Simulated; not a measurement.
# 4 H2O + 1 CH3CN in a periodic box: molecular dynamics

Purpose: to see how the packed molecules move, order and perhaps react. The start is relaxed first. Runs: 300 steps of 0.75 fs under a Langevin thermostat at 300 K; 400 steps of 0.5 fs under a Langevin thermostat at 300 K. The molecules were packed at random to 0.907 g/cm³.

Program: an electronic-structure code. Level of theory: DFT PBE+D3(BJ), plane waves, PAW, scalar-relativistic, no spin polarisation. These are calculated values, not measurements.

## Step 1: The structure to begin with

The cell holds 18 atoms (C2H11NO4): a = 5.915 Å, b = 5.915 Å, c = 5.915 Å, α = 90.00°, β = 90.00°, γ = 90.00°.

The coordinates stand in the first input below.

## Step 2: Relaxing the start

Input file input.yaml:

```yaml
crystal:
  lattice:
    - [5.915482, 0.0, 0.0]
    - [0.0, 5.915482, 0.0]
    - [0.0, 0.0, 5.915482]
  atoms:
    - { symbol: O, position: [1.0064918, 0.2154605, 1.0207614] }
    - { symbol: H, position: [1.015469, 0.2943857, 0.8775866] }
    - { symbol: H, position: [0.8601005, 0.1422459, 1.0165213] }
    - { symbol: O, position: [0.6524011, 0.7907099, 0.219213] }
    - { symbol: H, position: [0.5277134, 0.8793808, 0.16091] }
    - { symbol: H, position: [0.6140634, 0.7671733, 0.3766457] }
    - { symbol: O, position: [0.476334, 0.3154375, 0.6936336] }
    - { symbol: H, position: [0.3354605, 0.3281993, 0.7760993] }
    - { symbol: H, position: [0.4671581, 0.168463, 0.6220578] }
    - { symbol: O, position: [0.2014938, 0.3207454, 0.3992216] }
    - { symbol: H, position: [0.087441, 0.4380722, 0.3932915] }
    - { symbol: H, position: [0.3285807, 0.3849208, 0.318356] }
    - { symbol: C, position: [0.0689203, 0.7424083, 0.7291805] }
    - { symbol: C, position: [0.0724769, 0.7359663, 0.9760168] }
    - { symbol: "N", position: [0.0753458, 0.73077, 1.1751229] }
    - { symbol: H, position: [0.07189, 0.9172347, 0.6702049] }
    - { symbol: H, position: [0.2160689, 0.6541723, 0.661262] }
    - { symbol: H, position: [-0.0839401, 0.6607848, 0.6657573] }
basis:
  ecutwfc: 420.0
kpoints:
  mp_grid: { grid: [1, 1, 1] }
hamiltonian:
  xc: pbe
  dispersion: d3bj
scf:
  occupations: { method: fermi_dirac, width: 0.05 }
  lower_state_search: "off"
relax:
  f_tol: 0.3
  max_steps: 15
  adjacent_minimum: "off"
```

On the command line:

```sh
$ dft run input.yaml --threads 1 --pin off --max-ram 3072MiB --backend cpu --events-out ev --progress --plain --runs-dir out
```

Log, shortened:

```text
Warning: RAYON_NUM_THREADS=1 ignored (pool sized by the plan → 1); use --threads N
[...]
Pseudopotentials: kind: paw
Pseudopotential: O, paw, valence charge 6, recommended cutoff 420 eV (normal), O.paw
Pseudopotential: H, paw, valence charge 1, recommended cutoff 420 eV (normal), H.paw
Pseudopotential: C, paw, valence charge 4, recommended cutoff 420 eV (normal), C.paw
Pseudopotential: N, paw, valence charge 5, recommended cutoff 420 eV (normal), N.paw
Functional definition: PBE
[...]
Crystal: 18 atoms, lattice volume = 207.000 Å³
Basis set: ecut = 420 eV, 3959 PW (Γ), exchange–correlation on 80×80×80 points (8 copies of the dense FFT grid, shifted against one another)
[...]
Space group: P1 (ITA 1), of the structure as read, at distance tolerance 5.9e-5 Å
k-points: 1
[...]
SCF iter   1: F=—  HF=-3329.634040 eV  |F-HF|=—  |Δ(HF+E_count)|=         —  Δρ=5.05e-3  dr2=6.78e-2  ethr=1.77e-3  ⟨swp⟩=6.0  Hψ=200  notcnv=0  defer=4
[...]
relax step   1: F+E_penalty+E_count = -3329.61442721 eV  Δ(F+E_penalty+E_count) = +0.000e0 eV  max|allowed force component| = 3.261e0 eV/Å  Δτ_max = 0.0000 Å  (6 SCF iters, dr2 threshold 1.00e-4 eV, accepted)
[...]
relax step   4: F+E_penalty+E_count = -3330.98744606 eV  Δ(F+E_penalty+E_count) = -3.351e-1 eV  max|allowed force component| = 1.727e0 eV/Å  Δτ_max = 0.1950 Å  (7 SCF iters, dr2 threshold 9.78e-5 eV, accepted)
[...]
relax step   5: F+E_penalty+E_count = -3331.28997304 eV  Δ(F+E_penalty+E_count) = -3.025e-1 eV  max|allowed force component| = 1.525e0 eV/Å  Δτ_max = 0.1969 Å  (7 SCF iters, dr2 threshold 1.00e-4 eV, accepted)
```

## Step 3: The output, continued: start relaxed

The log, continued:

```text
preconditioner: auto → Resta (q_TF=auto, 2.138 Å⁻¹)  ε∞=2.2  [insulator: Δε(μ)=4.602 eV  Ē_g=16.171 eV  σ=0.050 eV  W_gap=1.00  n_scr=32 (ndim 8)  ℏωp=17.9 eV  f_vac=0.259  D(μ)=0.00/eV (n_scr^D=0)  ε∞_Penn≈2.2]
relax step   6: F+E_penalty+E_count = -3331.59388241 eV  Δ(F+E_penalty+E_count) = -3.039e-1 eV  max|allowed force component| = 9.089e-1 eV/Å  Δτ_max = 0.1949 Å  (7 SCF iters, dr2 threshold 1.00e-4 eV, accepted)
preconditioner: auto → Resta (q_TF=auto, 2.138 Å⁻¹)  ε∞=2.2  [insulator: Δε(μ)=4.701 eV  Ē_g=16.198 eV  σ=0.050 eV  W_gap=1.00  n_scr=32 (ndim 8)  ℏωp=17.9 eV  f_vac=0.260  D(μ)=0.00/eV (n_scr^D=0)  ε∞_Penn≈2.2]
relax step   7: F+E_penalty+E_count = -3331.86945704 eV  Δ(F+E_penalty+E_count) = -2.756e-1 eV  max|allowed force component| = 1.001e0 eV/Å  Δτ_max = 0.1943 Å  (7 SCF iters, dr2 threshold 1.00e-4 eV, accepted)
preconditioner: auto → Resta (q_TF=auto, 2.138 Å⁻¹)  ε∞=2.2  [insulator: Δε(μ)=4.818 eV  Ē_g=16.250 eV  σ=0.050 eV  W_gap=1.00  n_scr=32 (ndim 8)  ℏωp=17.9 eV  f_vac=0.267  D(μ)=0.00/eV (n_scr^D=0)  ε∞_Penn≈2.2]
relax step   8: F+E_penalty+E_count = -3332.07851759 eV  Δ(F+E_penalty+E_count) = -2.091e-1 eV  max|allowed force component| = 1.004e0 eV/Å  Δτ_max = 0.2000 Å  (7 SCF iters, dr2 threshold 1.00e-4 eV, accepted)
preconditioner: auto → Resta (q_TF=auto, 2.138 Å⁻¹)  ε∞=2.2  [insulator: Δε(μ)=4.866 eV  Ē_g=16.265 eV  σ=0.050 eV  W_gap=1.00  n_scr=32 (ndim 8)  ℏωp=17.9 eV  f_vac=0.275  D(μ)=0.00/eV (n_scr^D=0)  ε∞_Penn≈2.2]
relax step   9: F+E_penalty+E_count = -3332.27587793 eV  Δ(F+E_penalty+E_count) = -1.974e-1 eV  max|allowed force component| = 1.423e0 eV/Å  Δτ_max = 0.1922 Å  (7 SCF iters, dr2 threshold 1.00e-4 eV, accepted)
preconditioner: auto → Resta (q_TF=auto, 2.138 Å⁻¹)  ε∞=2.2  [insulator: Δε(μ)=4.917 eV  Ē_g=16.345 eV  σ=0.050 eV  W_gap=1.00  n_scr=32 (ndim 8)  ℏωp=17.9 eV  f_vac=0.275  D(μ)=0.00/eV (n_scr^D=0)  ε∞_Penn≈2.2]
relax step  10: F+E_penalty+E_count = -3332.40549575 eV  Δ(F+E_penalty+E_count) = -1.296e-1 eV  max|allowed force component| = 1.073e0 eV/Å  Δτ_max = 0.2000 Å  (7 SCF iters, dr2 threshold 1.00e-4 eV, accepted)
preconditioner: auto → Resta (q_TF=auto, 2.138 Å⁻¹)  ε∞=2.2  [insulator: Δε(μ)=4.999 eV  Ē_g=16.393 eV  σ=0.050 eV  W_gap=1.00  n_scr=32 (ndim 8)  ℏωp=17.9 eV  f_vac=0.275  D(μ)=0.00/eV (n_scr^D=0)  ε∞_Penn≈2.2]
relax step  11: F+E_penalty+E_count = -3332.52534669 eV  Δ(F+E_penalty+E_count) = -1.199e-1 eV  max|allowed force component| = 6.274e-1 eV/Å  Δτ_max = 0.1933 Å  (7 SCF iters, dr2 threshold 1.00e-4 eV, accepted)
preconditioner: auto → Resta (q_TF=auto, 2.138 Å⁻¹)  ε∞=2.2  [insulator: Δε(μ)=5.007 eV  Ē_g=16.478 eV  σ=0.050 eV  W_gap=1.00  n_scr=32 (ndim 8)  ℏωp=17.9 eV  f_vac=0.277  D(μ)=0.00/eV (n_scr^D=0)  ε∞_Penn≈2.2]
relax step  12: F+E_penalty+E_count = -3332.58483979 eV  Δ(F+E_penalty+E_count) = -5.949e-2 eV  max|allowed force component| = 4.306e-1 eV/Å  Δτ_max = 0.2000 Å  (7 SCF iters, dr2 threshold 1.00e-4 eV, accepted)
preconditioner: auto → Resta (q_TF=auto, 2.138 Å⁻¹)  ε∞=2.2  [insulator: Δε(μ)=4.967 eV  Ē_g=16.437 eV  σ=0.050 eV  W_gap=1.00  n_scr=32 (ndim 8)  ℏωp=17.9 eV  f_vac=0.279  D(μ)=0.00/eV (n_scr^D=0)  ε∞_Penn≈2.2]
relax step  13: F+E_penalty+E_count = -3332.61930733 eV  Δ(F+E_penalty+E_count) = -3.447e-2 eV  max|allowed force component| = 2.657e-1 eV/Å  Δτ_max = 0.2000 Å  (9 SCF iters, accepted)
Free energy (F): -3332.619307 eV
Harris-Foulkes:  -3332.619307 eV  (|F-HF|=1.16e-8)
Internal energy: -3332.619307 eV  (E = F + TS)
[...]
E sigma→0 (E₀):  -3332.619307 eV
Fermi energy:    -0.293838 eV
--- Per-component energies (eV) ---
  E_band       = -452.325052
  E_kinetic    = 1157.521320
  E_local      = -3466.662632  (includes V_loc(G=0)·N_el)
  E_nonlocal   = 313.975686
  E_hartree    = 1209.377667
  E_xc         = -543.350658
  E_vxc        = -689.817947  (∫ρ·V_xc dr)
  E_paw        = -966.875447  (= ΣΔE_a)
  E_vpaw       = -186.099055  (= ΣTr[D̂ρ^β])
  E_aug_tail   = -0.003491  (compensation charges beyond the density's cutoff)
  E_ewald      = -1035.951850
  E_disp       = -0.649902  (pairwise vdW)
  E_smearing   = -0.000000  (= −TS)
  E_closure    = -0.000000  (closes the sum)
  Σ components = -3332.619307   (vs F -3332.619307, Δ=0.00e0)
--- Forces (eV/Å), atoms counted from 1 ---
  atom   1  O      0.02879319     0.00186986     0.01666481
  atom   2  H     -0.02430908    -0.02205248     0.03393348
  atom   3  H     -0.03691514     0.00209233    -0.04027073
  atom   4  O      0.02583294    -0.07419011     0.00201146
  atom   5  H      0.07005486     0.01239068     0.00530634
  atom   6  H     -0.02025473     0.00988979    -0.00679693
  atom   7  O     -0.09065566     0.01343281     0.05786265
  atom   8  H      0.15414719    -0.05906847    -0.05539418
  atom   9  H     -0.05546985     0.02237344     0.04786378
  atom  10  O      0.10291690     0.10201305    -0.08565038
  atom  11  H      0.05845631     0.04897374     0.00055124
  atom  12  H     -0.19374662    -0.07901637     0.03194216
  atom  13  C     -0.06290670     0.12001548     0.02185973
  atom  14  C      0.22499427    -0.00090702     0.26565184
  atom  15  N     -0.09022387    -0.01541294    -0.09088385
  atom  16  H      0.02785802     0.03162454    -0.02309760
  atom  17  H     -0.03440924    -0.09480950    -0.13618718
  atom  18  H     -0.08407401    -0.01932315    -0.04537053
  max |Σ_I F_I| component: 1.04e-4 eV/Å
--- Relaxed structure (13 steps of the walk, 13 accepted, 0 SCFs on fresh bases) ---
  F+E_penalty+E_count = -3332.61930733 eV   max|allowed force component| = 2.657e-1 eV/Å
  atoms:
    - { symbol: O, position: [0.8674602274107633, 0.19793071800533113, 1.0615183625724784] }
    - { symbol: H, position: [0.772175772885935, 0.2389591044235054, 0.9315205371309343] }
    - { symbol: H, position: [0.7794610999864073, 0.08831907555962444, 1.150178033508277] }
    - { symbol: O, position: [0.6354294862798114, 0.8979173287524894, 0.3525461949656578] }
    - { symbol: H, position: [0.5029464357371639, 0.8415807235563271, 0.26560565609912434] }
    - { symbol: H, position: [0.7235961094045212, 0.7627140120469632, 0.38305255203177296] }
    - { symbol: O, position: [0.6013013935792803, 0.2725217817365064, 0.6584006074015935] }
    - { symbol: H, position: [0.43809300608274426, 0.2968530047564541, 0.6614097460791187] }
    - { symbol: H, position: [0.6177756345682048, 0.14257875625872365, 0.5557434640874777] }
    - { symbol: O, position: [0.16729864449039772, 0.3380191429176432, 0.39984991729233893] }
    - { symbol: H, position: [0.055475668488866176, 0.2997964454615758, 0.28145217654003735] }
    - { symbol: H, position: [0.28698178405378344, 0.4133754930802838, 0.31475054605055974] }
    - { symbol: C, position: [0.042634680697411505, 0.7937504657429011, 0.7231735335050774] }
    - { symbol: C, position: [0.18576516290647552, 0.7627398323546309, 0.915492596535394] }
    - { symbol: N, position: [0.3030625061723397, 0.7359847607015922, 1.07076589016795] }
    - { symbol: H, position: [0.06059004413143647, 0.9667652873072308, 0.6585878756161677] }
    - { symbol: H, position: [0.08733801208548476, 0.6690061787083231, 0.5923872310692591] }
    - { symbol: H, position: [-0.13391656896102738, 0.7677185886298933, 0.7754072793467804] }
```

Wall time 13 s (1 thread of AMD EPYC 9R14 (Zen 4), shared host); peak memory 0.39 GiB.

The steps of the relaxation:

```tsv
step	energy from step 1 (eV/cell)	largest force component (eV/Å)
1	0.0000	3.2609
2	-0.5745	0.9535
3	-1.0379	1.0696
4	-1.3730	1.7274
5	-1.6755	1.5248
6	-1.9795	0.9089
7	-2.2550	1.0007
8	-2.4641	1.0036
9	-2.6615	1.4235
10	-2.7911	1.0731
11	-2.9109	0.6274
12	-2.9704	0.4306
13	-3.0049	0.2657
```

Step 1 is the start.


## Step 4: Run 1

300 steps of 0.75 fs under a Langevin thermostat at 300 K, from the relaxed start.

Input file input.yaml:

```yaml
crystal:
  lattice:
    - [5.915482, 0.0, 0.0]
    - [0.0, 5.915482, 0.0]
    - [0.0, 0.0, 5.915482]
  atoms:
    - { symbol: O, position: [0.86746023, 0.19793072, 1.06151836] }
    - { symbol: H, position: [0.77217577, 0.2389591, 0.93152054] }
    - { symbol: H, position: [0.7794611, 0.08831908, 1.15017803] }
    - { symbol: O, position: [0.63542949, 0.89791733, 0.35254619] }
    - { symbol: H, position: [0.50294644, 0.84158072, 0.26560566] }
    - { symbol: H, position: [0.72359611, 0.76271401, 0.38305255] }
    - { symbol: O, position: [0.60130139, 0.27252178, 0.65840061] }
    - { symbol: H, position: [0.43809301, 0.296853, 0.66140975] }
    - { symbol: H, position: [0.61777563, 0.14257876, 0.55574346] }
    - { symbol: O, position: [0.16729864, 0.33801914, 0.39984992] }
    - { symbol: H, position: [0.05547567, 0.29979645, 0.28145218] }
    - { symbol: H, position: [0.28698178, 0.41337549, 0.31475055] }
    - { symbol: C, position: [0.04263468, 0.79375047, 0.72317353] }
    - { symbol: C, position: [0.18576516, 0.76273983, 0.9154926] }
    - { symbol: "N", position: [0.30306251, 0.73598476, 1.07076589] }
    - { symbol: H, position: [0.06059004, 0.96676529, 0.65858788] }
    - { symbol: H, position: [0.08733801, 0.66900618, 0.59238723] }
    - { symbol: H, position: [-0.13391657, 0.76771859, 0.77540728] }
basis:
  ecutwfc: 420.0
kpoints:
  mp_grid: { grid: [1, 1, 1] }
hamiltonian:
  xc: pbe
  dispersion: d3bj
scf:
  occupations: { method: fermi_dirac, width: 0.05 }
  lower_state_search: "off"
md:
  timestep: 0.75
  n_steps: 300
  ensemble: nvt_langevin
  temperature: 300.0
  initial_velocities: maxwell_boltzmann
  seed: 490300
  friction: 0.02
```

On the command line:

```sh
$ dft run input.yaml --threads 1 --pin off --max-ram 3072MiB --backend cpu --events-out ev --progress --plain --runs-dir out
```

Log, shortened:

```text
Warning: md: disabling space-group detection — thermal motion breaks the input geometry's symmetry, so no spatial operation reduces the k-mesh or symmetrises the density; time reversal is kept, so that k and −k are solved as one point where they differ and the mesh holds both, and exact [...]
Warning: RAYON_NUM_THREADS=1 ignored (pool sized by the plan → 1); use --threads N
[...]
Pseudopotentials: kind: paw
Pseudopotential: O, paw, valence charge 6, recommended cutoff 420 eV (normal), O.paw
Pseudopotential: H, paw, valence charge 1, recommended cutoff 420 eV (normal), H.paw
[...]
md step     4: t =     3.00 fs  T =   200.2 K  F+E_penalty+E_count = -3332.39986298 eV  E_kin = 0.465829 eV  (8 SCF iters, 3 dispersion substeps)
[...]
md step     8: t =     6.00 fs  T =   174.3 K  F+E_penalty+E_count = -3332.34663656 eV  E_kin = 0.405599 eV  (7 SCF iters, 3 dispersion substeps)
[...]
md step    12: t =     9.00 fs  T =   170.6 K  F+E_penalty+E_count = -3332.34282165 eV  E_kin = 0.396884 eV  (6 SCF iters, 3 dispersion substeps)
[...]
md step    15: t =    11.25 fs  T =   127.9 K  F+E_penalty+E_count = -3332.23965254 eV  E_kin = 0.297597 eV  (7 SCF iters, 3 dispersion substeps)
md step    16: t =    12.00 fs  T =   122.2 K  F+E_penalty+E_count = -3332.21192013 eV  E_kin = 0.284268 eV  (7 SCF iters, 3 dispersion substeps)
```

## Step 5: The log goes on: dynamics from the start

Output, continued, shortened:

```text
md step    17: t =    12.75 fs  T =   136.5 K  F+E_penalty+E_count = -3332.23373860 eV  E_kin = 0.317660 eV  (7 SCF iters, 3 dispersion substeps)
[...]
md step    31: t =    23.25 fs  T =   234.2 K  F+E_penalty+E_count = -3332.30044412 eV  E_kin = 0.544876 eV  (7 SCF iters, 3 dispersion substeps)
[...]
md step    45: t =    33.75 fs  T =   238.1 K  F+E_penalty+E_count = -3332.24080265 eV  E_kin = 0.554029 eV  (7 SCF iters, 3 dispersion substeps)
[...]
  atom   3  H      0.23796548     1.14350165    -0.33960201
  atom   4  O     -2.12287859     2.54561079    -0.44241968
  atom   5  H      2.29373683    -0.87524732     0.44912517
  atom   6  H      0.05355413    -1.68275028    -0.04746532
  atom   7  O     -0.54557826    -0.29537687    -0.12131038
  atom   8  H      0.10242216     0.16720607    -0.03064987
[...]
--- MD trajectory: 300 steps, t = 0.0 → 225.0 fs ---
  final state: T = 347.1 K   F+E_penalty+E_count = -3331.88663419 eV   E_kin = 0.807520 eV
```

Run time: 2.8 min. Hardware: 1 thread of AMD EPYC 9R14 (Zen 4), shared host; peak memory 0.38 GiB.

## Step 6: Frames and traces

The trajectory, every 22 steps (energies from step 0); msd is the mean square displacement from the start, the centre of mass held:

```tsv
time (fs)	T (K)	potential energy change (meV/atom)	msd H (Å²)	msd O (Å²)	msd N (Å²)	msd C (Å²)
0.0	283	0.0	0.000	0.000	0.000	0.000
16.5	166	24.3	0.029	0.005	0.008	0.004
33.0	240	21.0	0.042	0.015	0.022	0.010
49.5	248	29.3	0.079	0.028	0.060	0.012
66.0	269	33.8	0.125	0.051	0.101	0.009
82.5	321	35.9	0.087	0.096	0.103	0.007
99.0	246	35.6	0.162	0.136	0.084	0.013
115.5	262	35.4	0.161	0.132	0.091	0.030
132.0	383	28.3	0.152	0.138	0.096	0.019
148.5	281	32.9	0.264	0.152	0.121	0.016
165.0	242	35.5	0.350	0.172	0.140	0.016
181.5	335	27.5	0.318	0.185	0.128	0.039
198.0	319	32.0	0.324	0.183	0.074	0.108
214.5	294	40.6	0.426	0.204	0.058	0.188
225.0	347	40.7	0.511	0.214	0.073	0.226
```

time (fs), T (K) and a bar:
```
      0.0        283 ###############
      9.8        182 
     19.5        210 ####
     29.2        295 #################
     39.0        210 ####
     48.8        238 ########
     58.5        264 ############
     68.2        263 ############
     78.0        385 ##############################
     87.8        305 ##################
     97.5        294 #################
    107.2        276 ##############
    117.8        324 #####################
    127.5        298 #################
    137.2        359 ##########################
    147.0        240 #########
    156.8        204 ###
    166.5        275 ##############
    176.2        277 ##############
    186.0        320 ####################
    195.8        254 ###########
    205.5        332 ######################
    215.2        287 ###############
    225.0        347 ########################
```

Pair distribution over the second half of the run:

```tsv
r (Å)	g H–H	g O–H	g H–C
0.68	0.00	0.00	0.00
0.84	0.00	2.51	0.00
1.00	0.00	16.60	4.14
1.16	0.00	0.28	7.39
1.32	0.03	0.00	0.00
1.48	1.88	0.12	0.00
1.64	1.51	0.67	0.00
1.80	1.26	0.96	0.00
1.96	0.31	0.56	0.95
2.12	0.64	0.17	2.16
2.28	0.70	0.30	0.13
2.44	0.69	0.18	0.01
2.60	0.88	0.31	0.47
2.76	0.94	0.25	0.89
```

First peaks of g(r) (not always the tallest), and, where a minimum follows, the mean number of second-named atoms round a first-named one up to the next minimum:

```tsv
pair	peak (Å)	height	minimum (Å)	neighbours
H–H	1.56	2.3	1.96	1.3
O–H	1.00	16.6	1.24	2.0
H–C	1.08	9.9	1.32	0.3
```

Maxima of the velocity power spectrum (cm⁻¹, relative height; resolution about 300 cm⁻¹): 330 (100), 960 (35), 1670 (32), 3520 (50).

(Continued in part 2 of 2.)
